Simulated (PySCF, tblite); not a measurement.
# C₄H₁₀BNO₂: geometry, infrared bands and NMR shifts

Wanted: the infrared bands and NMR shifts of C₄H₁₀BNO₂ (`C=CCOB(N)OC`), by calculation.

Computed with tblite 0.8.0 and PySCF 2.14.0, with density-fitted response routines of our own, on a single molecule in the gas phase. Atoms are numbered from 0 throughout.

### 1 The starting structure

18 atoms, charge 0, multiplicity 1; geometry from: force field or distance geometry start.

Bonds of the start (Å): C0–C1 1.35, C1–C2 1.45, C2–O3 1.41, O3–B4 1.46, B4–N5 1.50, B4–O6 1.48, O6–C7 1.40, C0–H8 1.09, C0–H9 1.07, C1–H10 1.12, C2–H11 1.11, C2–H12 1.11, N5–H13 1.04, N5–H14 1.06, C7–H15 1.12, C7–H16 1.11, C7–H17 1.12.

### 2 Geometry optimisation with GFN2-xTB

Job settings and geometry (Å):

```
{"job": {"kind": "relax", "xc": "GFN2-xTB", "basis": "xTB"}, "charge": 0, "multiplicity": 1}
C      3.318500     0.668500    -0.102600
C      2.543800    -0.370800     0.275800
C      1.184800    -0.432100    -0.229600
O      0.185000    -0.405000     0.767700
B     -1.084400    -0.473400     0.059400
N     -2.016900    -1.645700    -0.003600
O     -1.325100     0.660000    -0.854300
C     -2.410900     1.337000    -0.294100
H      2.817100     1.367800    -0.765200
H      4.330300     0.785800     0.239300
H      2.973300    -1.138600     0.961300
H      1.015500     0.453100    -0.885700
H      0.997600    -1.362400    -0.796400
H     -1.602200    -2.532400    -0.362200
H     -2.877200    -1.388300    -0.567900
H     -3.190400     1.379300    -1.091300
H     -2.060600     2.348000     0.007400
H     -2.806800     0.755500     0.571400
```

On the command line:

```sh
> OMP_NUM_THREADS=1 python probes_run.py task.json out
```

One launch serves the whole session: the jobs run in the order shown.

Log:

```text
step      E/eV     max force
  0    -705.75103    2.881
  1    -706.09233    1.750
  2    -706.27879    1.661
  3    -706.37260    1.136
  4    -706.44465    0.800
  5    -706.55032    0.959
  6    -706.67302    1.184
  7    -706.77396    0.885
  8    -706.85846    0.780
  9    -706.95956    0.933
 10    -707.04157    0.954
 11    -707.11342    0.645
 12    -707.15523    0.889
 13    -707.19540    0.633
 14    -707.23163    0.644
 15    -707.28630    0.408
 16    -707.30668    0.331
 17    -707.33372    0.336
 18    -707.35155    0.360
 19    -707.37293    0.347
 20    -707.39421    0.360
 21    -707.41811    0.378
 22    -707.44034    0.397
 23    -707.46399    0.332
 24    -707.48946    0.379
 25    -707.51239    0.420
 26    -707.53150    0.435
 27    -707.55330    0.331
 28    -707.57700    0.279
 29    -707.59070    0.242
 30    -707.60153    0.231
 31    -707.61404    0.217
 32    -707.62405    0.177
 33    -707.63103    0.271
 34    -707.63522    0.232
 35    -707.64260    0.228
 36    -707.65134    0.216
 37    -707.66407    0.172
 38    -707.66796    0.336
 39    -707.67558    0.239
 40    -707.68063    0.236
 41    -707.68529    0.145
 42    -707.68768    0.188
 43    -707.69019    0.144
 44    -707.69287    0.145
 45    -707.69746    0.143
 46    -707.70028    0.184
 47    -707.70316    0.163
 48    -707.70562    0.247
 49    -707.70837    0.179
 50    -707.71139    0.142
 51    -707.71430    0.114
 52    -707.71610    0.092
 53    -707.71804    0.141
 54    -707.71983    0.095
 55    -707.72159    0.098
 56    -707.72303    0.126
 57    -707.72410    0.118
 58    -707.72511    0.095
 59    -707.72622    0.084
 60    -707.72758    0.092
 61    -707.72910    0.110
 62    -707.73060    0.129
 63    -707.73203    0.114
 64    -707.73360    0.084
 65    -707.73475    0.070
 66    -707.73534    0.065
 67    -707.73567    0.046
 68    -707.73594    0.039
 69    -707.73640    0.067
 70    -707.73700    0.096
 71    -707.73779    0.106
 72    -707.73860    0.076
 73    -707.73931    0.053
 74    -707.73987    0.051
 75    -707.74031    0.072
 76    -707.74074    0.061
 77    -707.74112    0.035
 78    -707.74145    0.054
 79    -707.74174    0.059
 80    -707.74209    0.055
 81    -707.74251    0.058
 82    -707.74297    0.052
 83    -707.74338    0.045
 84    -707.74377    0.053
 85    -707.74420    0.057
 86    -707.74475    0.062
 87    -707.74522    0.058
 88    -707.74556    0.056
 89    -707.74582    0.038
 90    -707.74607    0.039
 91    -707.74628    0.048
 92    -707.74646    0.048
 93    -707.74663    0.050
 94    -707.74683    0.048
 95    -707.74706    0.050
 96    -707.74726    0.066
 97    -707.74747    0.051
 98    -707.74776    0.051
 99    -707.74813    0.055
100    -707.74848    0.064
101    -707.74888    0.062
102    -707.74931    0.044
103    -707.74966    0.035
104    -707.75003    0.042
105    -707.75023    0.033
106    -707.75043    0.037
107    -707.75077    0.049
108    -707.75137    0.051
109    -707.75216    0.056
110    -707.75248    0.078
111    -707.75283    0.056
112    -707.75304    0.039
113    -707.75323    0.029
114    -707.75336    0.021
115    -707.75342    0.016
116    -707.75344    0.011
117    -707.75346    0.010
118    -707.75349    0.012
119    -707.75354    0.019
120    -707.75361    0.031
121    -707.75369    0.035
122    -707.75377    0.028
123    -707.75385    0.018
124    -707.75393    0.019
125    -707.75401    0.023
126    -707.75410    0.030
127    -707.75419    0.028
128    -707.75427    0.021
129    -707.75436    0.025
130    -707.75445    0.023
131    -707.75456    0.028
132    -707.75474    0.043
133    -707.75508    0.053
134    -707.75562    0.066
135    -707.75622    0.049
136    -707.75667    0.039
137    -707.75688    0.034
138    -707.75700    0.046
139    -707.75718    0.029
140    -707.75743    0.035
141    -707.75774    0.052
142    -707.75796    0.040
143    -707.75820    0.036
144    -707.75842    0.035
145    -707.75869    0.046
146    -707.75905    0.056
147    -707.75950    0.066
148    -707.75871    0.228
149    -707.76028    0.073
150    -707.76064    0.055
151    -707.76189    0.109
152    -707.76245    0.127
153    -707.76302    0.087
154    -707.76340    0.042
155    -707.76363    0.032
156    -707.76377    0.045
157    -707.76387    0.039
158    -707.76398    0.022
159    -707.76409    0.018
160    -707.76418    0.029
161    -707.76428    0.029
162    -707.76437    0.029
163    -707.76446    0.022
164    -707.76456    0.026
165    -707.76464    0.024
166    -707.76469    0.014
167    -707.76472    0.011
168    -707.76473    0.007
```

Along the way: (not every step is listed)

```csv
step,energy from step 0 (eV),largest force (eV/Å)
0,0.0000,2.8809
1,-0.3413,1.7496
2,-0.5278,1.6611
3,-0.6216,1.1365
4,-0.6936,0.8000
5,-0.7993,0.9588
6,-0.9220,1.1836
7,-1.0229,0.8846
8,-1.1074,0.7805
23,-1.7130,0.3315
38,-1.9169,0.3362
53,-1.9670,0.1409
68,-1.9849,0.0389
83,-1.9923,0.0454
98,-1.9967,0.0507
113,-2.0022,0.0288
128,-2.0032,0.0208
143,-2.0072,0.0356
158,-2.0129,0.0216
163,-2.0134,0.0224
164,-2.0135,0.0260
165,-2.0136,0.0241
166,-2.0137,0.0142
167,-2.0137,0.0108
168,-2.0137,0.0070
```

Distances of close pairs at the start and the end, largest changes first:

```csv
bond,before (Å),after (Å),change (Å)
B4–O6,1.476,1.375,-0.101
B4–N5,1.499,1.410,-0.089
O3–B4,1.455,1.366,-0.089
N5–H14,1.061,1.002,-0.059
C1–C2,1.451,1.501,+0.049
N5–H13,1.043,1.002,-0.041
C1–H10,1.115,1.082,-0.033
C0–C1,1.350,1.319,-0.031
```

The final coordinates are the input of the step that follows.

### 3 Vibrational analysis with GFN2-xTB

Job settings and geometry (Å):

```
{"job": {"kind": "ir", "xc": "GFN2-xTB", "basis": "xTB"}, "charge": 0, "multiplicity": 1}
C      2.791299     0.841298     0.361708
C      2.299433    -0.354661     0.102533
C      1.378205    -0.663956    -1.040796
O      0.229677    -1.357794    -0.588486
B     -0.922218    -0.696356    -0.268778
N     -1.981859    -1.478781     0.234202
O     -0.998552     0.661057    -0.471556
C     -2.161164     1.397690    -0.204292
H      2.558445     1.693184    -0.255401
H      3.451379     1.018951     1.194108
H      2.526617    -1.201550     0.736150
H      1.090616     0.256803    -1.557318
H      1.882868    -1.336954    -1.747536
H     -1.880077    -2.467454     0.360059
H     -2.883510    -1.124061     0.488861
H     -3.007335     1.035206    -0.797694
H     -1.956229     2.435068    -0.473388
H     -2.426354     1.348628     0.856929
```

Log:

```text
mode    cm-1     km/mol
  1      11.5      0.21
  2      44.9      0.61
  3      89.8      0.84
  4     132.2      2.03
  5     143.5      0.24
  6     171.7      3.68
  7     246.6      1.97
  8     281.9    194.61
  9     325.6     13.37
 10     369.5      1.15
 11     437.6      2.10
 12     459.0     22.71
 13     503.1     10.07
 14     543.2     95.48
 15     632.8      9.88
 16     762.7      7.16
 17     804.1      4.24
 18     896.8     10.56
 19     920.8      2.73
 20     967.2      7.89
 21    1021.4     27.55
 22    1057.3     57.21
 23    1110.6     12.00
 24    1131.0      1.66
 25    1139.4     11.44
 26    1156.1      2.50
 27    1210.4    251.20
 28    1245.0    385.96
 29    1268.9     57.21
 30    1316.3    220.11
 31    1326.8    212.64
 32    1410.1      1.89
 33    1412.0      8.34
 34    1446.1      3.80
 35    1480.8      2.50
 36    1486.8     24.34
 37    1516.1    155.65
 38    1718.4      5.07
 39    2880.5     45.64
 40    2914.1     56.46
 41    2929.1     46.22
 42    2934.2     33.31
 43    2983.5     26.59
 44    3065.8     27.27
 45    3099.4     19.13
 46    3124.3     53.48
 47    3547.8      4.26
 48    3592.9      0.75
```

Which atoms move in the most intense modes:

```csv
cm⁻¹,km/mol,atoms
282,194.6,"H14 66 %, H13 14 %, N5 13 %"
543,95.5,B4 77 %
1057,57.2,"C2 29 %, O3 22 %, B4 13 %, C7 12 %"
1210,251.2,"H12 32 %, B4 21 %, H11 19 %"
1245,386.0,"B4 30 %, H11 27 %, O3 14 %"
1316,220.1,"B4 30 %, H11 22 %, H12 14 %"
1327,212.6,"B4 36 %, H11 17 %, H12 16 %"
1516,155.7,"H14 37 %, H13 37 %, N5 15 %"
```

### 4 Shielding tensors: PBE0/pcSseg-1

Same as in step 3 but for these lines:

```diff
@@ -1,2 +1,2 @@
-{"job": {"kind": "ir", "xc": "GFN2-xTB", "basis": "xTB"}, "charge": 0, "multiplicity": 1}
+{"job": {"kind": "nmr", "xc": "PBE0", "basis": "pcSseg-1"}, "charge": 0, "multiplicity": 1}
 C      2.791299     0.841298     0.361708
```

Method: GIAO PBE0/pcSseg-1 NMR shielding, non-relativistic, gas phase.

Log:

```text
coarse grid: 14864 points
cycle   1  E = -387.9044740174  dE =  1.051e+00  |g| = 8.406e-01  |ddm| = 3.572e+00
cycle   2  E = -387.8028916396  dE =  1.016e-01  |g| = 1.142e+00  |ddm| = 1.349e+00
cycle   3  E = -388.0381586800  dE = -2.353e-01  |g| = 1.046e-01  |ddm| = 8.307e-01
cycle   4  E = -388.0399287857  dE = -1.770e-03  |g| = 4.326e-02  |ddm| = 8.287e-02
cycle   5  E = -388.0402964336  dE = -3.676e-04  |g| = 1.062e-02  |ddm| = 3.044e-02
cycle   6  E = -388.0403186630  dE = -2.223e-05  |g| = 3.312e-03  |ddm| = 8.970e-03
cycle   7  E = -388.0403209800  dE = -2.317e-06  |g| = 9.410e-04  |ddm| = 2.771e-03
final grid: 143168 points
cycle   8  E = -388.1037960045  dE = -3.608e-05  |g| = 1.331e-02  |ddm| = 2.498e-02
cycle   9  E = -388.1037637706  dE =  3.223e-05  |g| = 1.892e-02  |ddm| = 1.747e-02
cycle  10  E = -388.1038303263  dE = -6.656e-05  |g| = 1.538e-03  |ddm| = 1.047e-02
cycle  11  E = -388.1038308594  dE = -5.331e-07  |g| = 1.393e-04  |ddm| = 1.209e-03
cycle  12  E = -388.1038308629  dE = -3.518e-09  |g| = 6.603e-05  |ddm| = 1.521e-04
cycle  13  E = -388.1038308638  dE = -8.674e-10  |g| = 2.674e-05  |ddm| = 6.801e-05
converged SCF energy = -388.1038308638

GIAO shielding tensors (ppm)
atom      isotropic    diamagn.    paramagn.     s11        s22        s33       span
  0 C       65.441     254.903    -189.462    -45.502     79.027    162.799    208.301
  1 C       38.670     258.025    -219.355    -82.644     46.158    152.495    235.140
  2 C      117.398     244.951    -127.553     91.923    111.588    148.684     56.761
  3 O      244.163     397.554    -153.391    164.666    249.778    318.045    153.379
  4 B       80.801     199.055    -118.254     68.920     84.321     89.162     20.242
  5 N      221.474     319.181     -97.707    191.447    218.886    254.088     62.642
  6 O      278.626     400.407    -121.781    168.826    311.788    355.263    186.437
  7 C      133.514     242.754    -109.240    107.108    109.110    184.325     77.216
  8 H       26.345      32.369      -6.025     22.948     26.146     29.940      6.992
  9 H       26.435      29.129      -2.693     23.656     25.725     29.924      6.268
 10 H       25.392      31.748      -6.355     22.488     25.589     28.101      5.613
 11 H       26.970      32.735      -5.764     23.633     26.495     30.784      7.151
 12 H       27.257      28.834      -1.577     22.762     26.818     32.190      9.428
 13 H       29.755      32.180      -2.425     23.222     26.900     39.142     15.920
 14 H       30.025      32.188      -2.162     23.084     28.037     38.955     15.871
 15 H       28.120      28.765      -0.644     24.376     25.776     34.210      9.833
 16 H       27.735      28.930      -1.195     23.285     26.001     33.919     10.634
 17 H       28.112      30.304      -2.191     24.580     25.660     34.096      9.517
```

It took 13 s on 1 thread of AMD EPYC 9R45, shared host; peak memory 0.83 GiB.

Shifts follow as δ = σ(reference) − σ, with reference shieldings (ppm) from runs at the same level and on the same kind of geometry: ¹H TMS 31.72, ¹³C TMS 186.9, ¹⁵N NH3 267.7, ¹⁷O H2O 336.1, ¹¹B BF3·OEt2 100.1. The references are single molecules in the gas phase, so shifts against H2O, NH3, PH3, H3PO4 or CFCl3 are not on the usual liquid scales and can be off by tens of ppm. Atoms listed in one row are averaged.

```csv
atoms,environment,σ (ppm),δ (ppm),δ scaled to CDCl3
C1,alkene CH,38.7,148.3,142.8
C0,terminal =CH2 carbon,65.4,121.5,116.7
C2,allylic sp3 CH2 bonded to O,117.4,69.5,65.9
C7,methyl carbon bonded to O,133.5,53.4,50.2
H10,hydrogen on an alkene CH,25.39,6.32,6.07
H8,hydrogen on a terminal =CH2 carbon,26.34,5.37,5.17
H9,hydrogen on a terminal =CH2 carbon,26.44,5.28,5.08
"H11, H12",hydrogen on an allylic sp3 CH2 bonded to O,27.11,4.60,4.45
"H15, H16, H17",hydrogen on a methyl carbon bonded to O,27.99,3.73,3.62
"H13, H14",hydrogen on a nitrogen bonded to B,29.89,1.83,–
O3,"oxygen bonded to C, B",244.2,91.9,–
O6,"oxygen bonded to C, B",278.6,57.5,–
B4,"boron bonded to N, 2 O",80.8,19.3,–
N5,"nitrogen bonded to B, 2 H",221.5,46.3,–
```

The scaled column applies a straight-line fit of computed shieldings to shifts measured in CDCl3 (root-mean-square error 0.16 ppm for H, 1.9 ppm for C).

The run also stored atomic charges by several schemes (e):

```csv
atoms,Mulliken,IAO,Hirshfeld,ESP fit
C0,-0.14,-0.32,-0.10,-0.51
C1,-0.28,-0.14,-0.04,-0.11
C2,0.13,-0.05,0.01,0.17
O3,-0.53,-0.43,-0.20,-0.51
B4,0.64,0.51,0.24,0.80
N5,-0.50,-0.62,-0.28,-1.10
O6,-0.55,-0.43,-0.19,-0.28
C7,-0.02,-0.19,-0.03,-0.31
```

Mayer bond orders: C0–C1 1.98, C1–C2 1.04, C2–O3 0.88, O3–B4 1.12, B4–N5 1.19, B4–O6 1.07, O6–C7 0.91.

### 5 Results

```
                                                              quantity                                   value
                             strongest single infrared mode (GFN2-xTB)                   1245 cm⁻¹, 386 km/mol
                                          zero-point energy (GFN2-xTB)                           90.4 kcal/mol
                                ¹³C shifts against TMS (PBE0/pcSseg-1)            148.3, 121.5, 69.5, 53.4 ppm
¹H shifts against TMS (PBE0/pcSseg-1, means over atoms taken as alike)  6.32, 5.37, 5.28, 4.60, 3.73, 1.83 ppm
                                ¹⁷O shifts against H2O (PBE0/pcSseg-1)                          91.9, 57.5 ppm
                           ¹¹B shifts against BF3·OEt2 (PBE0/pcSseg-1)                                19.3 ppm
                                ¹⁵N shifts against NH3 (PBE0/pcSseg-1)                                46.3 ppm
```

The optimisation took 168 steps and gained 2.014 eV; among the close pairs (by a distance rule), B4–O6 changed most, from 1.476 to 1.375 Å. No mode is imaginary among the 48: a minimum at this level. The strongest single mode, at 1245 cm⁻¹, is carried by B4, H11, O3. Unscaled tight-binding wavenumbers are off by several per cent, some by more. Its intensities can rank the bands wrongly. At PBE0/pcSseg-1: Shielding is most anisotropic at C1 (span 235 ppm, paramagnetic term -219 ppm).
